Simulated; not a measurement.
# BeGeSb2 (II-IV-V2 ordering on zincblende lattice): Wannier inputs, tried as typed

Which of these Wannier inputs for BeGeSb2 (II-IV-V2 ordering on zincblende lattice) end well? Each is run as it stands.

Computed with an electronic-structure code (plane waves, PAW; the settings change from run to run, as each input shows, unless a step's input says otherwise).

2 further runs of the same task are left out: 2 that didn't finish. Runs told in other sessions of the task aren't counted.

**1. The starting structure**

It takes space group P-4m2 (No. 115, tetragonal). Conventional cell: a = 4.175 Å, b = 4.175 Å, c = 5.835 Å, α = 90.00°, β = 90.00°, γ = 90.00°. Be (site symmetry -4m2) is surrounded by 4 Sb at 2.45 Å. Sb (site symmetry 2mm) has 2 Be at 2.45 Å and 2 Ge at 2.65 Å in its first shell of neighbours. Around Ge (site symmetry -4m2) lie 4 Sb at 2.65 Å.

Coordinates:

```xyz
4
Lattice="4.1745 0.0000 0.0000 0.0000 4.1745 0.0000 0.0000 0.0000 5.8347" Properties=species:S:1:pos:R:3 pbc="T T T"
Be    0.0000    0.0000    0.0000
Sb    0.0000    2.0873    1.2804
Ge    2.0873    2.0873    2.9173
Sb    2.0873    0.0000    4.5543
```

Cell and atoms come from an earlier r2SCAN relaxation. No run includes spin-orbit coupling, which matters for Sb.

**2. Run 1**

input.yaml

```yaml
crystal:
  lattice:
    - [4.1745184527, 0.0, 0.0]
    - [0.0, 4.1745184527, 0.0]
    - [0.0, 0.0, 5.8346868276]
  atoms:
    - { symbol: Be, position: [0.0, 0.0, 0.0] }
    - { symbol: Sb, position: [0.0, 0.5, 0.2194401828] }
    - { symbol: Ge, position: [0.5, 0.5, 0.5] }
    - { symbol: Sb, position: [0.5, 0.0, 0.7805598172] }
kpoints:
  mp_grid: { grid: [6, 6, 4] }
  band_path:
    path:
      - [[0.0, 0.0, 0.0], [0.0, 0.5, 0.0], [0.5, 0.5, -1.152984891324e-34], [0.0, 0.0, 0.0], [1.45332585999e-51, 0.0, 0.5], [1.45332585999e-51, 0.5, 0.5], [0.5, 0.5, 0.5], [1.45332585999e-51, 0.0, 0.5]]
      - [[0.0, 0.5, 0.0], [1.45332585999e-51, 0.5, 0.5]]
      - [[0.5, 0.5, -1.152984891324e-34], [0.5, 0.5, 0.5]]
    npoints: 10
hamiltonian:
  xc: pbe
scf:
  occupations: { method: fermi_dirac, width: 0.02 }
  n_extra_bands: 16
output:
  forces: false
  stress: false
  eigenvalues: true
  wannier:
    kmesh: [1, 1, 1]
    projections:
      - { species: Sb, l: s, shell: 5 }
      - { species: Sb, l: p, shell: 5 }
      - { species: Ge, l: s, shell: 4 }
      - { species: Ge, l: p, shell: 4 }
      - { species: Be, l: s, shell: 2 }
      - { species: Be, l: p, shell: 2 }
    minimise: true
    write_hr: true
    conv_tol: 1.0e-08
    max_iter: 1000
    disentanglement: { window: [-18.05, 23.95], frozen_window: [-0.05, 9.45] }
```

Run with:

```sh
$ dft run input.yaml --threads 4 --pin off --max-ram 3686MiB --backend cpu --events-out ev --progress --plain --runs-dir out
```

What it wrote:

```text
Warning: RAYON_NUM_THREADS=4 ignored (pool sized by the plan → 4); use --threads N
Be: the file doesn't list 2p, so it is added from the neutral free atom; the dataset's partial waves leave at most 6.5e-4 of an orbital's norm unspanned inside its sphere
scf.n_extra_bands = 16 over 23 filled bands (N_el = 46.0): the run solves 39 bands
Engine: dft, aarch64-unknown-linux-gnu
Pseudopotentials: kind: paw
Pseudopotential: Be, paw, valence charge 2, recommended cutoff 420 eV (normal), Be.paw
Pseudopotential: Sb, paw, valence charge 15, recommended cutoff 420 eV (normal), Sb.paw
Pseudopotential: Ge, paw, valence charge 14, recommended cutoff 420 eV (normal), Ge.paw
Functional definition: PBE
  parameter kappa = 0.804
  parameter beta = 0.06672455060314922
  exchange = pbe_x(kappa = kappa, mu = beta*pi^2/3)
  correlation = pbe_c(beta = beta)
Crystal: 4 atoms, lattice volume = 101.679 Å³
Basis set: ecut = 420 eV, 1939 PW (Γ)
Bands: 39, of which v1, the nominal top of the filled ones, is band 23 counted from 1 (22 counted from 0)
Symmetry: 8 space group operations
Space group: P-4m2 (ITA 115), of the structure as read, at distance tolerance 4.7e-5 Å
k-points: 30 of 144 (time reversal used)
Non-local potential: Be, projectors of the file, l = 0: 2, l = 1: 2, l = 2: 1
Non-local potential: Sb, projectors of the file, l = 0: 2, l = 1: 2, l = 2: 2, l = 3: 2
Non-local potential: Ge, projectors of the file, l = 0: 2, l = 1: 2, l = 2: 3, l = 3: 1
PAW form: soft (Blöchl's): semilocal exchange-correlation on the pseudo side does not see the compensation charge
PAW one-centre angular grid: Be, 110 points (default); XC on 64 Gauss nodes
PAW one-centre angular grid: Sb, 590 points (default); XC on 64 Gauss nodes
PAW one-centre angular grid: Ge, 590 points (default); XC on 64 Gauss nodes
Initial density: superposition of atomic densities (neutral atoms: chi_scale 0, normalization atom), corrected by the library's trained network
Initial wavefunctions: pseudopotential atomic-orbital guess
Functional: x = pbe(κ = 0.804, μ = 0.2195149727645171), c = pbe(β = 0.06672455060314922)
SCF iter   1: F=—  HF=-17356.518197 eV  |F-HF|=—  |Δ(HF+E_count)|=         —  Δρ=1.36e-3  dr2=4.02e-3  ethr=1.77e-3  ⟨swp⟩=7.5  Hψ=6011  notcnv=0  defer=157
preconditioner: auto → Resta (q_TF=auto, 2.390 Å⁻¹)  ε∞=2.4  [insulator: Δε(μ)=0.112 eV  Ē_g=12.261 eV  σ=0.020 eV  W_gap=0.74  n_scr=28 (ndim 8)  ℏωp=14.7 eV  f_vac=0.036  D(μ)=0.53/eV (n_scr^D=0)  ε∞_Penn≈2.4]
SCF iter   2: F=—  HF=-17356.516929 eV  |F-HF|=—  |Δ(HF+E_count)|=   1.27e-3  Δρ=8.40e-4  dr2=1.79e-3  ethr=8.74e-6  ⟨swp⟩=2.1  Hψ=2258  notcnv=0  defer=273
SCF iter   3: F=—  HF=-17356.516687 eV  |F-HF|=—  |Δ(HF+E_count)|=   2.42e-4  Δρ=3.88e-4  dr2=2.35e-4  ethr=3.89e-6  ⟨swp⟩=2.1  Hψ=1295  notcnv=0  defer=273
SCF iter   4: F=—  HF=-17356.516787 eV  |F-HF|=—  |Δ(HF+E_count)|=   1.00e-4  Δρ=1.40e-4  dr2=3.82e-5  ethr=5.11e-7  ⟨swp⟩=2.0  Hψ=1130  notcnv=0  defer=273
SCF iter   5: F=—  HF=-17356.516821 eV  |F-HF|=—  |Δ(HF+E_count)|=   3.36e-5  Δρ=6.43e-5  dr2=1.02e-5  ethr=8.30e-8  ⟨swp⟩=2.1  Hψ=1220  notcnv=0  defer=273
SCF iter   6: F=—  HF=-17356.516820 eV  |F-HF|=—  |Δ(HF+E_count)|=   1.13e-6  Δρ=2.14e-5  dr2=6.15e-7  ethr=2.23e-8  ⟨swp⟩=2.0  Hψ=1283  notcnv=0  defer=273
SCF iter   7: F=-17356.516820 eV  HF=-17356.516820 eV  |F-HF|=2.43e-8  |Δ(HF+E_count)|=   2.12e-7  Δρ=5.18e-6  dr2=2.56e-8  ethr=2.17e-10  ⟨swp⟩=9.5  Hψ=5958  notcnv=0
SCF 1 converged in 7 iterations: F = -17356.516820 eV  dr2 = 2.56e-8
NSCF: frozen V_eff on 93 k-points
NSCF: frozen V_eff on 1 k-points
NSCF: frozen V_eff on 1 k-points
SCF converged after 7 iterations
Free energy (F): -17356.516820 eV
Harris-Foulkes:  -17356.516820 eV  (|F-HF|=2.43e-8)
Internal energy: -17356.516142 eV  (E = F + TS)
E sigma→0 (E₀):  -17356.516481 eV
Entropy (-TS):   -0.000678 eV (-0.169 meV/atom)
Fermi energy:    7.819761 eV
--- Per-component energies (eV) ---
  E_band       = -542.977032
  E_kinetic    = 544.746293
  E_local      = -6203.995397  (includes V_loc(G=0)·N_el)
  E_nonlocal   = 1149.358059
  E_hartree    = 2775.442322
  E_xc         = -370.831539
  E_vxc        = -276.185844  (∫ρ·V_xc dr)
  E_paw        = -11232.676722  (= ΣΔE_a)
  E_vpaw       = -1307.779802  (= ΣTr[D̂ρ^β])
  E_aug_tail   = 0.000327  (compensation charges beyond the density's cutoff)
  E_ewald      = -4018.559486
  E_smearing   = -0.000678  (= −TS)
  E_closure    = -0.000000  (closes the sum)
  Σ components = -17356.516820   (vs F -17356.516820, Δ=0.00e0)
--- Band table (eV; the first three rows and the last of 30) ---
  k-point 0: bands = ["-20.9779", "-20.9779", "-20.9742", "-20.9729", "-20.8731", "-20.8658", "-20.8457", "-20.8457", "-20.8282", "-20.8270", "-16.9571", "-16.9524", "-16.9524", "-16.9432", "-16.9387", "-4.1432", "-1.2032", "0.7252", "5.0000", "5.0000", "7.5610", "7.8895", "7.9499", "7.9499", "9.3787", "10.3232", "10.3232", "10.5053", "10.5898", "14.2265", "16.7140", "16.7140", "16.9005", "16.9779", "17.7952", "17.7952", "18.0410", "18.2128", "20.0037"]
  k-point 1: bands = ["-20.9778", "-20.9778", "-20.9743", "-20.9728", "-20.8724", "-20.8664", "-20.8457", "-20.8457", "-20.8281", "-20.8271", "-16.9571", "-16.9524", "-16.9524", "-16.9431", "-16.9387", "-3.9483", "-1.9777", "1.7497", "5.2464", "5.2464", "6.2092", "7.1346", "7.1346", "8.3816", "9.5627", "10.3212", "11.3799", "11.3799", "11.4123", "14.8149", "15.2909", "15.5595", "15.5595", "17.1870", "17.2028", "18.2372", "18.2372", "19.0196", "19.1750"]
  k-point 2: bands = ["-20.9777", "-20.9777", "-20.9744", "-20.9727", "-20.8715", "-20.8673", "-20.8458", "-20.8458", "-20.8280", "-20.8272", "-16.9571", "-16.9524", "-16.9524", "-16.9431", "-16.9387", "-3.6185", "-2.6639", "2.8479", "5.0292", "5.7988", "5.7988", "6.2152", "6.2152", "8.8761", "9.0044", "11.1386", "11.5272", "12.6743", "12.6743", "14.0207", "14.2004", "14.2004", "16.1399", "17.1487", "17.7808", "17.8641", "18.0001", "19.6627", "19.6627"]
  k-point 29: bands = ["-20.9827", "-20.9747", "-20.9662", "-20.9662", "-20.8729", "-20.8729", "-20.8521", "-20.8416", "-20.8196", "-20.8196", "-16.9579", "-16.9579", "-16.9459", "-16.9438", "-16.9407", "-1.2125", "-1.2125", "-0.8990", "3.3826", "3.4863", "4.4011", "4.4011", "5.0395", "10.8274", "11.6894", "11.7670", "11.7670", "13.0293", "13.1621", "13.1621", "14.3329", "17.6732", "17.6732", "18.4012", "18.5220", "19.5358", "19.5880", "19.5880", "20.6643"]
Wannier search: line search 1 of at most 1000: gauge-dependent spread (as the search counts it) 6.0098733 Å², largest recent change 2.6e-1 Å² and fall left 3.6e-2 Å² against conv_tol 1.0e-8 Å², 0 stops escaped
WARN: <dir> 4 periodic images of 4 elements of H(R) lie 4.88e-4 to 1.95e-3 Å beyond their element's nearest image, near the 9.77e-4 Å window within which an element is shared among its images; whether they share it moves the interpolated H(k) by 4.9e-1 eV (Frobenius norm, root mean square over the Brillouin zone); at the model's own mesh points H(k) does not change
```

Run time: 8.9 s. Hardware: 4 threads of Arm Neoverse V1, shared host; peak memory 0.49 GiB.

The windows are typed on the program's own energy scale, on which the last band filled by count tops at 7.95 eV (the bands overlap, so it is not filled everywhere).

The head of wannier.spreads.toml:

```toml
omega_i_ang2 = 11.283222846551805
omega_d_ang2 = 0.000000000000000000000000000005656367183403015
omega_od_ang2 = 3.518798950699364
omega_total_ang2 = 14.802021797251168
least_projectability = 0.8236142229816747
b_vectors_match_mmn = true
n_iter = 49
converged = true
rejected_fitted_steps = 0
dis_converged = true
dis_n_iter = 27
dis_n_moved = 0
```

The functions (centres in Å, on-site energies from the highest level of the last filled band):

```
 n       x       y       z  spread (Å²)  on-site (eV)  nearest atoms  distance (Å)
 1  -0.303   2.169   0.575        0.906        -2.553            Sb2          0.77
 2   2.005   0.303   5.260        0.906        -2.553            Sb4          0.77
 3  -0.087   2.639   1.959        0.982        -1.860            Sb2          0.88
 4   0.797   2.097   1.256        0.973         0.292            Sb2          0.80
 5  -0.044   1.332   1.640        0.947        -0.267            Sb2          0.84
 6   1.536   0.088   3.876        0.982        -1.860            Sb4          0.88
 7   2.842   0.044   4.194        0.947        -0.266            Sb4          0.84
 8   2.078  -0.797   4.578        0.973         0.291            Sb4          0.80
 9   1.347   2.061   3.210        0.902        -0.570            Ge3          0.80
10   2.128   1.431   2.445        0.969        -1.037            Ge3          0.81
11   2.744   2.047   3.390        0.969        -1.037            Ge3          0.81
12   2.113   2.828   2.625        0.902        -0.570            Ge3          0.80
13   0.408  -0.083   0.601        0.854         1.940            Be1          0.73
14   0.083  -0.407  -0.601        0.854         1.939            Be1          0.73
15  -0.688  -0.025   0.179        0.867         2.600            Be1          0.71
16   0.025   0.688  -0.179        0.867         2.600            Be1          0.71
```

Along the path each interpolated band stays within 3.18, 1.02, 1.68, 1.67, 1.44, 0.95, 1.33, 1.80, 2.78, 0.98, 0.77, 0.64 and so on, 2.27 at most for the rest, eV of the nearest computed level, from the lowest band up; bands outside the frozen window needn't match, and between the mesh's points a coarse mesh lets the others stray too.

Misses of an eV or more mean that the model does not follow those bands.

What is wrong: The run ends without an error, but its result can't be used. The Wannier mesh is a single point. To mend it, use at least a few divisions an axis.

**3. Run 2**

input.yaml, as its differences from that of step 2:

```diff
@@ -28,3 +28,3 @@
   wannier:
-    kmesh: [1, 1, 1]
+    kmesh: [4, 4, 4]
     projections:
@@ -41 +41,5 @@
     disentanglement: { window: [-18.05, 23.95], frozen_window: [-0.05, 9.45] }
+  write_density: true
+  write_potential: true
+  elf: true
+  volumetric_format: npy
```

Run with:

```sh
$ dft run input.yaml --threads 4 --pin off --max-ram 3686MiB --backend cpu --events-out ev --progress --plain --runs-dir out
```

What it wrote:

```text
Warning: RAYON_NUM_THREADS=4 ignored (pool sized by the plan → 4); use --threads N
Be: the file doesn't list 2p, so it is added from the neutral free atom; the dataset's partial waves leave at most 6.5e-4 of an orbital's norm unspanned inside its sphere
scf.n_extra_bands = 16 over 23 filled bands (N_el = 46.0): the run solves 39 bands
[... 10 set-up lines as earlier in the session ...]
Crystal: 4 atoms, lattice volume = 101.679 Å³
Basis set: ecut = 420 eV, 1939 PW (Γ)
Bands: 39, of which v1, the nominal top of the filled ones, is band 23 counted from 1 (22 counted from 0)
[... 2 set-up lines as earlier in the session ...]
k-points: 30 of 144 (time reversal used)
[... 10 set-up lines as earlier in the session ...]
SCF iter   1: F=—  HF=-17356.518197 eV  |F-HF|=—  |Δ(HF+E_count)|=         —  Δρ=1.36e-3  dr2=4.02e-3  ethr=1.77e-3  ⟨swp⟩=7.5  Hψ=6011  notcnv=0  defer=157
preconditioner: auto → Resta (q_TF=auto, 2.390 Å⁻¹)  ε∞=2.4  [insulator: Δε(μ)=0.112 eV  Ē_g=12.261 eV  σ=0.020 eV  W_gap=0.74  n_scr=28 (ndim 8)  ℏωp=14.7 eV  f_vac=0.036  D(μ)=0.53/eV (n_scr^D=0)  ε∞_Penn≈2.4]
SCF iter   2: F=—  HF=-17356.516929 eV  |F-HF|=—  |Δ(HF+E_count)|=   1.27e-3  Δρ=8.40e-4  dr2=1.79e-3  ethr=8.74e-6  ⟨swp⟩=2.1  Hψ=2258  notcnv=0  defer=273
SCF iter   3: F=—  HF=-17356.516687 eV  |F-HF|=—  |Δ(HF+E_count)|=   2.42e-4  Δρ=3.88e-4  dr2=2.35e-4  ethr=3.89e-6  ⟨swp⟩=2.1  Hψ=1295  notcnv=0  defer=273
SCF iter   4: F=—  HF=-17356.516787 eV  |F-HF|=—  |Δ(HF+E_count)|=   1.00e-4  Δρ=1.40e-4  dr2=3.82e-5  ethr=5.11e-7  ⟨swp⟩=2.0  Hψ=1130  notcnv=0  defer=273
SCF iter   5: F=—  HF=-17356.516821 eV  |F-HF|=—  |Δ(HF+E_count)|=   3.36e-5  Δρ=6.43e-5  dr2=1.02e-5  ethr=8.30e-8  ⟨swp⟩=2.1  Hψ=1220  notcnv=0  defer=273
SCF iter   6: F=—  HF=-17356.516820 eV  |F-HF|=—  |Δ(HF+E_count)|=   1.13e-6  Δρ=2.14e-5  dr2=6.15e-7  ethr=2.23e-8  ⟨swp⟩=2.0  Hψ=1283  notcnv=0  defer=273
SCF iter   7: F=-17356.516820 eV  HF=-17356.516820 eV  |F-HF|=2.43e-8  |Δ(HF+E_count)|=   2.12e-7  Δρ=5.18e-6  dr2=2.56e-8  ethr=2.17e-10  ⟨swp⟩=9.5  Hψ=5958  notcnv=0
SCF 1 converged in 7 iterations: F = -17356.516820 eV  dr2 = 2.56e-8
NSCF: frozen V_eff on 93 k-points
NSCF: frozen V_eff on 21 k-points
the Wannier pass solved 21 of the 64 points of its mesh, and has the states at the others by symmetry: states obtained by the crystal's operations at points that were solved too leave a residual of 2.68e-13 eV (read by the count's bands and the next), within 8.33e-6 eV
NSCF: frozen V_eff on 21 k-points
the Wannier pass solved 21 of the 64 points of its mesh, and has the states at the others by symmetry: states obtained by the crystal's operations at points that were solved too leave a residual of 3.02e-13 eV (read by the count's bands and the next), within 8.33e-6 eV
SCF converged after 7 iterations
Free energy (F): -17356.516820 eV
Harris-Foulkes:  -17356.516820 eV  (|F-HF|=2.43e-8)
Internal energy: -17356.516142 eV  (E = F + TS)
E sigma→0 (E₀):  -17356.516481 eV
Entropy (-TS):   -0.000678 eV (-0.169 meV/atom)
Fermi energy:    7.819761 eV
--- Per-component energies (eV) ---
  E_band       = -542.977032
  E_kinetic    = 544.746293
  E_local      = -6203.995397  (includes V_loc(G=0)·N_el)
  E_nonlocal   = 1149.358059
  E_hartree    = 2775.442322
  E_xc         = -370.831539
  E_vxc        = -276.185844  (∫ρ·V_xc dr)
  E_paw        = -11232.676722  (= ΣΔE_a)
  E_vpaw       = -1307.779802  (= ΣTr[D̂ρ^β])
  E_aug_tail   = 0.000327  (compensation charges beyond the density's cutoff)
  E_ewald      = -4018.559486
  E_smearing   = -0.000678  (= −TS)
  E_closure    = -0.000000  (closes the sum)
  Σ components = -17356.516820   (vs F -17356.516820, Δ=0.00e0)
--- Band table (eV; the first three rows and the last of 30) ---
  k-point 0: bands = ["-20.9779", "-20.9779", "-20.9742", "-20.9729", "-20.8731", "-20.8658", "-20.8457", "-20.8457", "-20.8282", "-20.8270", "-16.9571", "-16.9524", "-16.9524", "-16.9432", "-16.9387", "-4.1432", "-1.2032", "0.7252", "5.0000", "5.0000", "7.5610", "7.8895", "7.9499", "7.9499", "9.3787", "10.3232", "10.3232", "10.5053", "10.5898", "14.2265", "16.7140", "16.7140", "16.9005", "16.9779", "17.7952", "17.7952", "18.0410", "18.2128", "20.0037"]
  k-point 1: bands = ["-20.9778", "-20.9778", "-20.9743", "-20.9728", "-20.8724", "-20.8664", "-20.8457", "-20.8457", "-20.8281", "-20.8271", "-16.9571", "-16.9524", "-16.9524", "-16.9431", "-16.9387", "-3.9483", "-1.9777", "1.7497", "5.2464", "5.2464", "6.2092", "7.1346", "7.1346", "8.3816", "9.5627", "10.3212", "11.3799", "11.3799", "11.4123", "14.8149", "15.2909", "15.5595", "15.5595", "17.1870", "17.2028", "18.2372", "18.2372", "19.0196", "19.1750"]
  k-point 2: bands = ["-20.9777", "-20.9777", "-20.9744", "-20.9727", "-20.8715", "-20.8673", "-20.8458", "-20.8458", "-20.8280", "-20.8272", "-16.9571", "-16.9524", "-16.9524", "-16.9431", "-16.9387", "-3.6185", "-2.6639", "2.8479", "5.0292", "5.7988", "5.7988", "6.2152", "6.2152", "8.8761", "9.0044", "11.1386", "11.5272", "12.6743", "12.6743", "14.0207", "14.2004", "14.2004", "16.1399", "17.1487", "17.7808", "17.8641", "18.0001", "19.6627", "19.6627"]
  k-point 29: bands = ["-20.9827", "-20.9747", "-20.9662", "-20.9662", "-20.8729", "-20.8729", "-20.8521", "-20.8416", "-20.8196", "-20.8196", "-16.9579", "-16.9579", "-16.9459", "-16.9438", "-16.9407", "-1.2125", "-1.2125", "-0.8990", "3.3826", "3.4863", "4.4011", "4.4011", "5.0395", "10.8274", "11.6894", "11.7670", "11.7670", "13.0293", "13.1621", "13.1621", "14.3329", "17.6732", "17.6732", "18.4012", "18.5220", "19.5358", "19.5880", "19.5880", "20.6643"]
Wannier search: line search 1 of at most 1000: gauge-dependent spread (as the search counts it) 11.5500545 Å², largest recent change 4.0e0 Å² and fall left 1.3e-2 Å² against conv_tol 1.0e-8 Å², 0 stops escaped
```

Run time: 16 s. Hardware: 4 threads of Arm Neoverse V1, shared host; peak memory 0.53 GiB.

The windows are typed on the program's own energy scale, on which the last band filled by count tops at 7.95 eV (the bands overlap, so it is not filled everywhere).

The head of wannier.spreads.toml:

```toml
omega_i_ang2 = 22.782960861230208
omega_d_ang2 = 0.030459117585686042
omega_od_ang2 = 3.513703305079856
omega_total_ang2 = 26.32712328389575
least_projectability = 0.7402558957646288
b_vectors_match_mmn = true
n_iter = 32
converged = true
rejected_fitted_steps = 1
dis_converged = true
dis_n_iter = 274
dis_n_moved = 0
dis_level_miss = 0.013597826112761259
```

The functions (centres in Å, on-site energies from the highest level of the last filled band):

```
 n       x       y       z  spread (Å²)  on-site (eV)  nearest atoms  distance (Å)
 1  -0.693   2.087   0.871        1.664        -1.081            Sb2          0.80
 2   2.087  -0.693   4.964        1.664        -1.081            Sb4          0.80
 3   0.000   1.447   1.821        1.663        -0.595            Sb2          0.84
 4   0.693   2.087   0.871        1.664        -1.081            Sb2          0.80
 5   0.000   2.727   1.821        1.663        -0.595            Sb2          0.84
 6   1.447   0.000   4.014        1.663        -0.595            Sb4          0.84
 7   2.727   0.000   4.014        1.663        -0.595            Sb4          0.84
 8   2.087   0.693   4.964        1.664        -1.081            Sb4          0.80
 9   2.654   2.087   3.308        1.671        -1.101            Ge3          0.69
10   2.087   1.520   2.527        1.671        -1.101            Ge3          0.69
11   1.520   2.087   3.308        1.671        -1.101            Ge3          0.69
12   2.087   2.654   2.527        1.671        -1.101            Ge3          0.69
13   0.574   0.000   0.404        1.584         1.914            Be1          0.70
14   0.000   0.574  -0.404        1.584         1.914            Be1          0.70
15  -0.574   0.000   0.404        1.584         1.914            Be1          0.70
16   0.000  -0.574  -0.404        1.584         1.914            Be1          0.70
```

Along the path each interpolated band stays within 0.28, 0.08, 0.03, 0.11, 0.07, 0.10, 0.10, 0.04, 0.16, 0.52, 0.55, 1.29 and so on, 1.05 at most for the rest, eV of the nearest computed level, from the lowest band up; bands outside the frozen window needn't match, and between the mesh's points a coarse mesh lets the others stray too.

Misses of an eV or more mean that the model does not follow those bands.

**4. How the runs ended**

```tsv
run	settings	ended	result	fault	time
1	PBE, 16 functions, 1×1×1, window -18.05 to 23.95 eV, frozen -0.05 to 9.45 eV	converged	spread 14.80 Å²	the Wannier mesh is a single point	8.9 s
2	PBE, 16 functions, 4×4×4, window -18.05 to 23.95 eV, frozen -0.05 to 9.45 eV	converged	spread 26.33 Å²		16 s
```

2 converged. These numbers test the settings; they aren't properties of the solid.
